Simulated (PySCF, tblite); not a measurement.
**Ga₃H₁₄N₃OSi, a small molecule taken as a stand-in for a surface group (GaN 3-ring): infrared bands, NMR shifts, core binding energies and electronic excitations**

Wanted: the infrared bands, NMR shifts, core binding energies and electronic excitations for `O[SiH2][GaH-]1[NH2+][GaH2-][NH2+][GaH2-][NH2+]1`.

Programs: tblite 0.8.0 and PySCF 2.14.0. All values are calculated, for the isolated system unless a continuum is named. Atoms count from 0, parts from 1.

### 1 Starting point

22 atoms, charge 0, multiplicity 1; geometry: distance geometry start.

### 2 Geometry optimisation with GFN2-xTB

Job settings and geometry (Å):

```
{"job": {"kind": "relax", "xc": "GFN2-xTB", "basis": "xTB"}, "charge": 0, "multiplicity": 1}
N     -0.722453    -1.344717    -0.188086
Ga     1.064807    -1.186863     0.532761
N      0.993103    -0.676516     2.386025
Ga    -0.843575    -0.363917     2.870463
N     -1.606116     1.003477     1.729617
Ga    -1.617816     0.378129    -0.091060
Si    -0.452878     1.912739    -1.437199
O      1.030315     1.165139    -2.034016
H     -0.675878    -1.651836    -1.146269
H     -1.230546    -2.018502     0.362069
H      1.824834    -0.132172    -0.258359
H      1.766724    -2.525548     0.418371
H      1.341969    -1.394715     2.951268
H      1.516499     0.177902     2.534418
H     -1.672550    -1.632349     2.721068
H     -0.909485     0.107796     4.347169
H     -2.554091     1.221445     2.030212
H     -1.029776     1.875641     1.804218
H     -3.045344     0.243811    -0.578062
H     -0.150610     3.044836    -0.680690
H     -1.278325     2.276776    -2.516363
H      1.100623     0.635238    -2.869536
```

Method: GFN2-xTB geometry optimisation, gas phase.

Command:

```bash
OMP_NUM_THREADS=1 python cluster_run.py task.json out
```

The driver reads the jobs from task.json and runs them one after another.

What it wrote:

```text
step      E/eV     max force
  0    -690.50300    3.583
  1    -690.92727    1.633
  2    -691.12348    0.864
  3    -691.19914    1.206
  4    -691.38025    1.099
  5    -691.44991    0.653
  6    -691.48443    0.444
  7    -691.51487    0.393
  8    -691.54756    0.448
  9    -691.57357    0.401
 10    -691.59614    0.414
 11    -691.61948    0.385
 12    -691.63857    0.489
 13    -691.65101    0.358
 14    -691.65812    0.172
 15    -691.66313    0.191
 16    -691.66930    0.253
 17    -691.67725    0.275
 18    -691.68550    0.246
 19    -691.69272    0.230
 20    -691.69838    0.164
 21    -691.70276    0.161
 22    -691.70679    0.174
 23    -691.71028    0.162
 24    -691.71303    0.114
 25    -691.71569    0.151
 26    -691.71839    0.135
 27    -691.72095    0.124
 28    -691.72347    0.139
 29    -691.72619    0.147
 30    -691.72959    0.205
 31    -691.73429    0.219
 32    -691.74044    0.271
 33    -691.74870    0.333
 34    -691.76083    0.371
 35    -691.77758    0.391
 36    -691.79364    0.592
 37    -691.74352    2.140
 38    -691.81585    0.440
 39    -691.82513    0.319
 40    -691.83835    0.321
 41    -691.85572    1.283
 42    -691.88258    0.327
 43    -691.89677    0.298
 44    -691.91409    0.890
 45    -691.92548    0.303
 46    -691.93655    0.245
 47    -691.95441    0.257
 48    -691.96185    0.287
 49    -691.97115    0.260
 50    -691.98131    0.203
 51    -691.99013    0.396
 52    -691.99562    0.234
 53    -692.00123    0.124
 54    -692.00641    0.131
 55    -692.01031    0.152
 56    -692.01583    0.157
 57    -692.02220    0.241
 58    -692.02983    0.361
 59    -692.03818    0.359
 60    -692.04771    0.265
 61    -692.05710    0.229
 62    -692.06779    0.263
 63    -692.08076    0.279
 64    -692.09457    0.275
 65    -692.10826    0.350
 66    -692.12426    0.629
 67    -692.13116    0.755
 68    -692.14840    0.311
 69    -692.15957    0.567
 70    -692.17428    0.548
 71    -692.18578    0.532
 72    -692.20039    0.318
 73    -692.21122    0.182
 74    -692.21835    0.237
 75    -692.22214    0.229
 76    -692.22580    0.201
 77    -692.22873    0.111
 78    -692.23091    0.096
 79    -692.23292    0.098
 80    -692.23526    0.097
 81    -692.23796    0.090
 82    -692.24040    0.082
 83    -692.24221    0.081
 84    -692.24379    0.088
 85    -692.24540    0.081
 86    -692.24680    0.077
 87    -692.24804    0.104
 88    -692.24935    0.149
 89    -692.25112    0.173
 90    -692.25340    0.154
 91    -692.25562    0.115
 92    -692.25715    0.085
 93    -692.25817    0.059
 94    -692.25907    0.073
 95    -692.26005    0.076
 96    -692.26124    0.102
 97    -692.26266    0.115
 98    -692.26434    0.104
 99    -692.26638    0.112
100    -692.26876    0.130
101    -692.27128    0.129
102    -692.27368    0.107
103    -692.27610    0.108
104    -692.27919    0.142
105    -692.28402    0.190
106    -692.29062    0.253
107    -692.29856    0.275
108    -692.30570    0.240
109    -692.31175    0.172
110    -692.31671    0.258
111    -692.32322    0.255
112    -692.33264    0.215
113    -692.33789    0.213
114    -692.34596    0.193
115    -692.35143    0.194
116    -692.35436    0.231
117    -692.35939    0.263
118    -692.36297    0.117
119    -692.36750    0.243
120    -692.37073    0.131
121    -692.37467    0.127
122    -692.37663    0.136
123    -692.37880    0.091
124    -692.37981    0.095
125    -692.38108    0.100
126    -692.38213    0.091
127    -692.38312    0.090
128    -692.38409    0.081
129    -692.38513    0.080
130    -692.38615    0.106
131    -692.38707    0.094
132    -692.38792    0.069
133    -692.38889    0.079
134    -692.39016    0.108
135    -692.39173    0.111
136    -692.39348    0.094
137    -692.39532    0.113
138    -692.39722    0.115
139    -692.39905    0.125
140    -692.40063    0.112
141    -692.40186    0.083
142    -692.40281    0.070
143    -692.40365    0.082
144    -692.40448    0.068
145    -692.40525    0.063
146    -692.40604    0.064
147    -692.40688    0.069
148    -692.40772    0.074
149    -692.40840    0.054
150    -692.40893    0.040
151    -692.40942    0.055
152    -692.40997    0.070
153    -692.41057    0.068
154    -692.41109    0.049
155    -692.41148    0.039
156    -692.41181    0.043
157    -692.41214    0.046
158    -692.41251    0.044
159    -692.41283    0.038
160    -692.41309    0.034
161    -692.41335    0.041
162    -692.41368    0.051
163    -692.41404    0.052
164    -692.41434    0.037
165    -692.41453    0.034
166    -692.41469    0.032
167    -692.41486    0.030
168    -692.41504    0.033
169    -692.41519    0.032
170    -692.41531    0.027
171    -692.41540    0.026
172    -692.41548    0.018
173    -692.41554    0.015
174    -692.41560    0.015
175    -692.41566    0.020
176    -692.41573    0.022
177    -692.41580    0.019
178    -692.41585    0.016
179    -692.41590    0.013
180    -692.41594    0.013
181    -692.41597    0.014
182    -692.41602    0.019
183    -692.41607    0.023
184    -692.41614    0.030
185    -692.41621    0.027
186    -692.41626    0.018
187    -692.41631    0.018
188    -692.41634    0.014
189    -692.41638    0.015
190    -692.41641    0.011
191    -692.41645    0.015
192    -692.41649    0.018
193    -692.41654    0.017
194    -692.41659    0.016
195    -692.41663    0.013
196    -692.41666    0.011
197    -692.41669    0.017
198    -692.41672    0.022
199    -692.41675    0.019
200    -692.41677    0.013
201    -692.41677    0.013
202    -692.41711    0.014
203    -692.41712    0.001
```

The steps of the relaxation:

| step | energy from step 0 (eV) | largest force (eV/Å) |
| --- | --- | --- |
| 0 | 0.0000 | 3.5840 |
| 8 | -1.0446 | 0.4479 |
| 16 | -1.1663 | 0.2531 |
| 24 | -1.2100 | 0.1150 |
| 32 | -1.2374 | 0.2704 |
| 40 | -1.3353 | 0.3205 |
| 48 | -1.4588 | 0.2865 |
| 56 | -1.5128 | 0.1575 |
| 64 | -1.5916 | 0.2753 |
| 72 | -1.6974 | 0.3186 |
| 80 | -1.7323 | 0.0967 |
| 88 | -1.7464 | 0.1483 |
| 96 | -1.7582 | 0.1015 |
| 104 | -1.7762 | 0.1424 |
| 112 | -1.8296 | 0.2146 |
| 120 | -1.8677 | 0.1304 |
| 128 | -1.8811 | 0.0809 |
| 136 | -1.8905 | 0.0938 |
| 144 | -1.9015 | 0.0675 |
| 152 | -1.9070 | 0.0697 |
| 160 | -1.9101 | 0.0345 |
| 168 | -1.9120 | 0.0330 |
| 176 | -1.9127 | 0.0223 |
| 184 | -1.9131 | 0.0306 |
| 192 | -1.9135 | 0.0181 |
| 200 | -1.9138 | 0.0131 |
| 203 | -1.9141 | 0.0014 |

Close pairs (by a distance rule), those that changed most:

| bond | before (Å) | after (Å) | change (Å) |
| --- | --- | --- | --- |
| Ga1–O7 | 3.482 | 2.236 | -1.246 |
| Ga1–N2 | 1.924 | 2.094 | +0.170 |
| N4–Ga5 | 1.925 | 2.032 | +0.106 |
| Ga3–N4 | 1.937 | 2.032 | +0.095 |
| N0–Ga1 | 1.934 | 2.021 | +0.088 |
| Si6–H19 | 1.395 | 1.479 | +0.085 |
| Si6–H20 | 1.407 | 1.478 | +0.071 |
| Si6–O7 | 1.765 | 1.704 | -0.060 |

### 3 Infrared spectrum: GFN2-xTB

Job settings and geometry (Å):

```
{"job": {"kind": "ir", "xc": "GFN2-xTB", "basis": "xTB"}, "charge": 0, "multiplicity": 1}
N     -0.445525    -1.207475    -0.731547
Ga     1.391322    -0.482129    -0.301532
N      1.146986    -1.152245     1.667309
Ga    -0.559444    -0.516677     2.441791
N     -1.236651     0.957865     1.218164
Ga    -1.528431     0.467652    -0.731639
Si    -0.197902     1.643967    -2.351594
O      1.073496     0.511084    -2.279306
H     -0.443294    -1.723752    -1.615498
H     -0.762990    -1.866613    -0.015137
H      1.723866     0.963336     0.148288
H      2.449254    -1.432082    -0.896131
H      1.238321    -2.169799     1.736933
H      1.934648    -0.775273     2.201139
H     -1.584565    -1.681372     2.387793
H     -0.277690     0.216395     3.779660
H     -2.100420     1.331913     1.624855
H     -0.551024     1.717068     1.300798
H     -3.043835     0.047924    -0.785024
H      0.464478     2.942154    -2.096899
H     -0.487951     1.595913    -3.799674
H      1.797352     0.612145    -2.902750
```

With the program's defaults for keys left out, this is: GFN2-xTB harmonic vibrations, gas phase.

What it wrote:

```text
mode    cm-1     km/mol
  1      57.4      1.27
  2      73.1      0.09
  3      82.5      1.05
  4     108.7      0.58
  5     121.1      1.50
  6     126.5      3.07
  7     149.3      4.62
  8     166.4      1.71
  9     210.6      1.93
 10     265.6      1.55
 11     306.0      5.35
 12     315.7      8.30
 13     326.4     12.16
 14     333.3      5.41
 15     347.8      6.46
 16     355.7     47.60
 17     371.5    113.90
 18     383.9     17.01
 19     392.4      3.86
 20     398.1     46.20
 21     422.3    237.69
 22     431.0     96.42
 23     473.4     63.96
 24     495.8     57.13
 25     507.4    150.30
 26     523.0    108.10
 27     550.5    274.48
 28     596.3    260.48
 29     615.8    593.20
 30     628.6     48.08
 31     654.8    145.64
 32     680.7    378.69
 33     698.0    272.19
 34     715.8     23.94
 35     721.0     16.38
 36     731.1    145.53
 37     761.2      6.04
 38     791.4    216.62
 39     812.7      2.72
 40     827.4    181.17
 41     849.4    372.14
 42     876.0    498.42
 43     941.2    138.28
 44    1448.4     62.85
 45    1456.3     50.53
 46    1472.6     48.80
 47    1587.2    566.92
 48    1674.6     66.38
 49    1683.4    278.18
 50    1711.1    673.31
 51    1741.4    505.05
 52    2104.6    329.34
 53    2128.9    247.62
 54    3211.0      1.51
 55    3230.5      1.03
 56    3240.5      0.41
 57    3248.0      0.62
 58    3253.0      4.46
 59    3259.9      2.07
 60    3538.7     19.93
```

The strongest bands and the atoms that carry them:

| cm⁻¹ | km/mol | atoms |
| --- | --- | --- |
| 616 | 593.2 | H15 43 %, H14 27 %, H11 12 % |
| 681 | 378.7 | H11 44 %, H10 32 % |
| 876 | 498.4 | H17 40 %, H16 33 %, N4 11 % |
| 1587 | 566.9 | H18 98 % |
| 1711 | 673.3 | H15 68 %, H14 29 % |
| 1741 | 505.1 | H11 96 % |

### 4 NMR shieldings: PBE0/pcSseg-1

Same as in step 3 but for these lines:

```diff
@@ -1,2 +1,2 @@
-{"job": {"kind": "ir", "xc": "GFN2-xTB", "basis": "xTB"}, "charge": 0, "multiplicity": 1}
+{"job": {"kind": "nmr", "xc": "PBE0", "basis": "pcSseg-1"}, "charge": 0, "multiplicity": 1}
 N     -0.445525    -1.207475    -0.731547
```

Level: GIAO PBE0/pcSseg-1 NMR shielding, non-relativistic, gas phase.

What it wrote:

```text
coarse grid: 83808 points
cycle   1  E = -6310.0361707296  dE = -1.184e+00  |g| = 1.761e+00  |ddm| = 4.532e+00
cycle   2  E = -6309.7507107410  dE =  2.855e-01  |g| = 2.179e+00  |ddm| = 2.199e+00
cycle   3  E = -6310.3050706101  dE = -5.544e-01  |g| = 2.595e-01  |ddm| = 1.590e+00
cycle   4  E = -6310.3166179836  dE = -1.155e-02  |g| = 1.064e-01  |ddm| = 2.687e-01
cycle   5  E = -6310.3180512072  dE = -1.433e-03  |g| = 1.290e-02  |ddm| = 7.968e-02
cycle   6  E = -6310.3180811960  dE = -2.999e-05  |g| = 3.799e-03  |ddm| = 1.623e-02
cycle   7  E = -6310.3180839088  dE = -2.713e-06  |g| = 1.453e-03  |ddm| = 4.539e-03
final grid: 171192 points
cycle   8  E = -6310.3180132707  dE =  2.828e-07  |g| = 2.202e-03  |ddm| = 5.405e-03
cycle   9  E = -6310.3180117828  dE =  1.488e-06  |g| = 3.475e-03  |ddm| = 4.554e-03
cycle  10  E = -6310.3180142572  dE = -2.474e-06  |g| = 1.143e-04  |ddm| = 2.758e-03
cycle  11  E = -6310.3180142593  dE = -2.114e-09  |g| = 3.168e-05  |ddm| = 1.170e-04
cycle  12  E = -6310.3180142594  dE = -1.164e-10  |g| = 6.179e-06  |ddm| = 2.629e-05
converged SCF energy = -6310.3180142594

GIAO shielding tensors (ppm)
atom      isotropic    diamagn.    paramagn.     s11        s22        s33       span
  0 N      238.506     324.073     -85.567    193.693    225.050    296.773    103.080
  1 Ga    1568.378    2639.926   -1071.548   1383.458   1589.779   1731.897    348.439
  2 N      230.335     320.836     -90.501    207.103    238.891    245.012     37.909
  3 Ga    1478.936    2637.140   -1158.204   1454.637   1462.740   1519.431     64.793
  4 N      243.865     321.809     -77.944    225.138    238.882    267.575     42.437
  5 Ga    1490.591    2639.052   -1148.461   1425.616   1468.904   1577.253    151.637
  6 Si     362.532     878.534    -516.003    282.671    359.717    445.208    162.537
  7 O      314.165     395.664     -81.499    242.690    319.085    380.721    138.031
  8 H       30.952      32.823      -1.871     24.182     25.434     43.239     19.057
  9 H       30.513      34.225      -3.713     23.287     27.853     40.398     17.110
 10 H       27.069      32.087      -5.018     21.051     24.652     35.504     14.452
 11 H       27.330      30.962      -3.631     19.667     22.677     39.647     19.981
 12 H       30.922      31.455      -0.534     25.118     26.339     41.307     16.189
 13 H       31.111      31.453      -0.342     24.580     26.560     42.192     17.612
 14 H       27.219      29.373      -2.154     21.315     22.666     37.676     16.360
 15 H       27.151      28.105      -0.954     20.246     21.921     39.285     19.039
 16 H       31.085      30.146       0.939     23.443     26.341     43.470     20.027
 17 H       29.711      32.458      -2.747     24.564     25.453     39.117     14.554
 18 H       26.582      28.617      -2.035     20.242     21.049     38.454     18.212
 19 H       26.174      27.913      -1.738     22.449     24.192     31.881      9.433
 20 H       26.169      27.604      -1.434     21.848     24.314     32.347     10.500
 21 H       30.756      31.937      -1.181     20.154     25.952     46.163     26.009
```

It took 5.4 min on 1 thread of AMD EPYC, shared host; peak memory 1.7 GiB.

Shifts follow as δ = σ(reference) − σ, with reference shieldings (ppm) from runs at the same level and on the same kind of geometry: ¹H TMS 31.72, ²⁹Si TMS 349.2, ¹⁵N NH3 267.7, ¹⁷O H2O 336.1. The references are single molecules in the gas phase, so shifts against H2O, NH3, PH3, H3PO4 or CFCl3 are not on the usual liquid scales and can be off by tens of ppm.

| atoms | environment | σ (ppm) | δ (ppm) |
| --- | --- | --- | --- |
| H20 | hydrogen on a silicon bonded to Ga, O | 26.17 | 5.55 |
| H19 | hydrogen on a silicon bonded to Ga, O | 26.17 | 5.54 |
| H18 | hydrogen on a Ga bonded to 2 N, Si | 26.58 | 5.14 |
| H10 | hydrogen on a Ga bonded to 2 N | 27.07 | 4.65 |
| H15 | hydrogen on a Ga bonded to 2 N | 27.15 | 4.57 |
| H14 | hydrogen on a Ga bonded to 2 N | 27.22 | 4.50 |
| H11 | hydrogen on a Ga bonded to 2 N | 27.33 | 4.39 |
| H17 | hydrogen on a nitrogen bonded to 2 Ga | 29.71 | 2.01 |
| H9 | hydrogen on a nitrogen bonded to 2 Ga | 30.51 | 1.20 |
| H21 | hydrogen on an oxygen bonded to Si | 30.76 | 0.96 |
| H12 | hydrogen on a nitrogen bonded to 2 Ga | 30.92 | 0.80 |
| H8 | hydrogen on a nitrogen bonded to 2 Ga | 30.95 | 0.76 |
| H16 | hydrogen on a nitrogen bonded to 2 Ga | 31.08 | 0.63 |
| H13 | hydrogen on a nitrogen bonded to 2 Ga | 31.11 | 0.61 |
| N2 | nitrogen bonded to 2 Ga, 2 H | 230.3 | 37.4 |
| N0 | nitrogen bonded to 2 Ga, 2 H | 238.5 | 29.2 |
| N4 | nitrogen bonded to 2 Ga, 2 H | 243.9 | 23.9 |
| Ga3 | Ga bonded to 2 N, 2 H | 1479 | – |
| Ga5 | Ga bonded to 2 N, Si, H | 1491 | – |
| Ga1 | Ga bonded to 2 N, 2 H | 1568 | – |
| Si6 | silicon bonded to Ga, O, 2 H | 362.5 | -13.4 |
| O7 | oxygen bonded to Si, H | 314.2 | 21.9 |

Charges from the same density, by scheme (e):

| atoms | Mulliken | IAO | Hirshfeld | ESP fit |
| --- | --- | --- | --- | --- |
| N0 | -0.81 | -0.70 | -0.26 | -0.53 |
| Ga1 | 0.59 | 0.47 | 0.30 | 0.43 |
| N2 | -0.81 | -0.71 | -0.28 | -0.58 |
| Ga3 | 0.56 | 0.46 | 0.32 | 0.49 |
| N4 | -0.83 | -0.68 | -0.26 | -0.38 |
| Ga5 | 0.44 | 0.40 | 0.29 | 0.24 |
| Si6 | 0.60 | 0.60 | 0.25 | 0.34 |
| O7 | -0.64 | -0.72 | -0.25 | -0.57 |

Mayer bond orders: N0–Ga1 0.45, Ga1–N2 0.40, N2–Ga3 0.56, Ga3–N4 0.46, N4–Ga5 0.51, Ga5–Si6 0.98, Si6–O7 0.79, Ga5–N0 0.51.

Ring of atoms N0, Ga1, N2, Ga3, N4, Ga5: NICS(0) -1.4, NICS(1) -2.8, NICS(1)zz 6.0 ppm (means of both faces; NICS(1) differs between them: -3.8 and -1.7).

Orbitals, density, ELF and potential are computed afterwards from the orbital file.

Frontier orbitals at PBE0/pcSseg-1, with the share of their density that lies nearest to each atom:

| orbital | energy (eV) | lies on |
| --- | --- | --- |
| HOMO | -7.35 | H10 28 %; H11, H18 about 15 % each; N0, N2 about 6 % each |
| LUMO | -0.61 | Si6 28 %; H19, H20 about 12 % each; Ga5 11 % |

ELF in a plane through or near 8 of the atoms.

Ten even steps from ' ' (0.00) to '@' (1.00):
```
                                                        
                                                        
                      --****::                          
                    **@@@@@@%%..                        
                    **@@@@@@##                          
              ::    ..##%%##--..::::::                  
          ::%%@@##..  ....--..::####**--..              
          ::%%@@@@##**..++++==::%%::--++::              
            ::******%%....--..::%%%%%%++::              
        ......++%%##==  ..::..  ----......::....        
      ==%%%%**  ==..--::        ....****::++==::        
    ..**@@@@%%--##  %%##::..++####..--++..**++--        
      ==%%%%%%..  ##@@**..::%%==####::..--==--..        
        ----::..==%%##==..--%%**##**::  ....            
                ..==--::....==%%@@@@--                  
                            ..##@@@@==                  
                                --::                    
                                                        
                                                        
                                                        
```
The map spans 13.3 Å across and 11.0 Å up, centred on the molecule. Atoms in the plane (x, y in Å): Ga1 (-0.2, 1.5), N2 (1.8, 1.4), Ga3 (2.5, -0.5), N4 (0.9, -1.7), Si6 (-2.7, -0.8), O7 (-2.4, 0.9), H16 (1.3, -2.6), H21 (-3.1, 1.5).

log10 of the density (e/Å³) in the same plane.

Values, 10 rows by 14 columns:
```
-4.0 -4.0 -4.0 -4.0 -4.0 -4.0 -3.8 -4.0 -4.0 -4.0 -4.0 -4.0 -4.0 -4.0
-4.0 -4.0 -4.0 -4.0 -3.7 -2.7 -2.1 -2.4 -3.2 -4.0 -4.0 -4.0 -4.0 -4.0
-4.0 -4.0 -4.0 -3.7 -2.8 -1.7 -0.7 -1.2 -1.9 -1.9 -2.7 -4.0 -4.0 -4.0
-4.0 -4.0 -3.2 -1.4 -0.6 -1.0  0.0 -0.1 -0.2  0.0 -1.3 -2.9 -4.0 -4.0
-4.0 -3.4 -2.5 -1.1  0.6  0.1 -0.1 -0.2 -0.1  0.2 -1.0 -2.2 -3.2 -4.0
-4.0 -2.6 -1.2 -0.5  0.6 -0.6 -1.1 -1.2 -0.8  1.2  0.2 -1.3 -2.6 -4.0
-4.0 -2.6 -1.3 -0.6 -0.3 -0.4 -0.6  0.1  0.4 -0.5 -0.8 -1.6 -2.7 -4.0
-4.0 -3.5 -2.7 -2.2 -1.7 -1.5 -1.3 -0.7  0.1 -1.2 -2.3 -2.7 -3.6 -4.0
-4.0 -4.0 -4.0 -3.7 -3.1 -2.8 -2.7 -2.4 -1.9 -2.7 -3.8 -4.0 -4.0 -4.0
-4.0 -4.0 -4.0 -4.0 -4.0 -4.0 -4.0 -4.0 -4.0 -4.0 -4.0 -4.0 -4.0 -4.0
```
The map spans 13.3 Å across and 11.0 Å up, centred on the molecule. Atoms in the plane (x, y in Å): Ga1 (-0.2, 1.5), N2 (1.8, 1.4), Ga3 (2.5, -0.5), N4 (0.9, -1.7), Si6 (-2.7, -0.8), O7 (-2.4, 0.9), H16 (1.3, -2.6), H21 (-3.1, 1.5).

On the surface of density 0.002 e/bohr³ the electrostatic potential runs from -0.85 to 2.01 V.

(Continued in part 2 of 2.)
